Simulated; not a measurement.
# EuFe2P2 (I4/mmm): equation of state

An exercise on one series of results from a longer session: the logs are not shown, and one member is left open.

Method: DFT PBE, scalar-relativistic, plane waves, PAW.

## The structure to begin with

It takes space group I4/mmm (No. 139, tetragonal). Conventional cell: a = 3.806 Å, b = 3.806 Å, c = 10.553 Å, α = 90.00°, β = 90.00°, γ = 90.00°. Eu (site symmetry 4/mmm) is surrounded by 8 P at 3.10 Å and 8 Fe at 3.25 Å. Around Fe (site symmetry -4m2) lie 4 P at 2.20 Å. 

As a file:

```xyz
5
Lattice="-1.9032 1.9032 5.2767 1.9032 -1.9032 5.2767 1.9032 1.9032 -5.2767" Properties=species:S:1:pos:R:3 pbc="T T T"
Eu    0.0000    0.0000    0.0000
Fe    0.0000    1.9032    2.6383
Fe    1.9032    0.0000    2.6383
P     0.0000    0.0000    6.8201
P     0.0000    0.0000    3.7332
```

This cell comes from an earlier session at PBE: 15.291 Å³/atom at -0.03 GPa, on a 14×14×14 mesh.

Volume factors to run: 0.980, 1.020, 0.960, 1.040.

The first run:

Contents of input.yaml:

```yaml
crystal:
  lattice:
    - [-1.8904634045, 1.8904634045, 5.2412453627]
    - [1.8904634045, -1.8904634045, 5.2412453627]
    - [1.8904634045, 1.8904634045, -5.2412453627]
  atoms:
    - { symbol: Eu, position: [0.0, 0.0, 0.0], spin: 7.32 }
    - { symbol: Fe, position: [0.75, 0.25, 0.5], spin: -0.05 }
    - { symbol: Fe, position: [0.25, 0.75, 0.5], spin: -0.05 }
    - { symbol: P, position: [0.646252459, 0.646252459, 0.0] }
    - { symbol: P, position: [0.353747541, 0.353747541, 0.0] }
basis:
  ecutwfc: 420
  ecutrho_ratio: 4
kpoints:
  mp_grid: { grid: [14, 14, 14] }
hamiltonian:
  xc: pbe
scf:
  occupations: { method: gaussian, width: 0.05 }
output:
  forces: true
  stress: true
  eigenvalues: true
  populations: true
magnetization:
  spin_polarized: true
relax:
  f_tol: 0.01
  max_steps: 40
  cell: { stress_tol: 0.1, fix: [volume] }
```

Run with:

```sh
dft run input.yaml --threads 2 --pin off --max-ram 5120MiB --backend cpu --events-out ev --progress --plain --runs-dir out
```

Among the steps run: At 0.980 of the relaxed volume; Volume × 1.020; Volume × 0.960; At 1.040 of the relaxed volume.

One table of the session follows, with a row left open; its other results are not shown here.

| volume (Å³/atom) | energy (meV/atom) | pressure (GPa) | moment of atom 1 (μB) |
| --- | --- | --- | --- |
| 14.679 | 5.55 | 2.82 | 6.61 |
| 14.985 | ? | ? | ? |
| 15.291 | 0.00 | -0.03 | 6.66 |
| 15.597 | 1.37 | -1.39 | 6.68 |
| 15.903 | 5.42 | -2.77 | 6.69 |

Q: Estimate the row for volume (Å³/atom) = 14.985 from the others.

Worked estimate for «energy (meV/atom)». A straight line through the neighbours (14.679, 5.55) and (15.291, 0.00) gives 5.55 + (0.00 − 5.55) × (14.985 − 14.679) / (15.291 − 14.679) = 2.78; a parabola fitted to 3 rows on both sides gives 1.39.

The run gave: energy (meV/atom): 1.34; pressure (GPa): 1.51; moment of atom 1 (μB): 6.64. In «energy (meV/atom)» the line misses by +1.44 and the parabola by +0.05.

volume (Å³/atom), energy (meV/atom) and a bar:
```
    14.68        5.6 ##############################
    14.99        1.3 #######
    15.29        0.0 
    15.60        1.4 #######
    15.90        5.4 #############################
```

Limits of these values: Warnings in the runs' records: given moment on shells.

Run times: 5 of the runs behind this (inputs of 5 atoms) took 3.3 to 4.8 min of wall time each (median 4.4 min), on 2 threads of Intel Xeon Platinum 8259CL (Skylake/Cascade Lake). The hosts were shared, so the times are rough. The program was a development build.
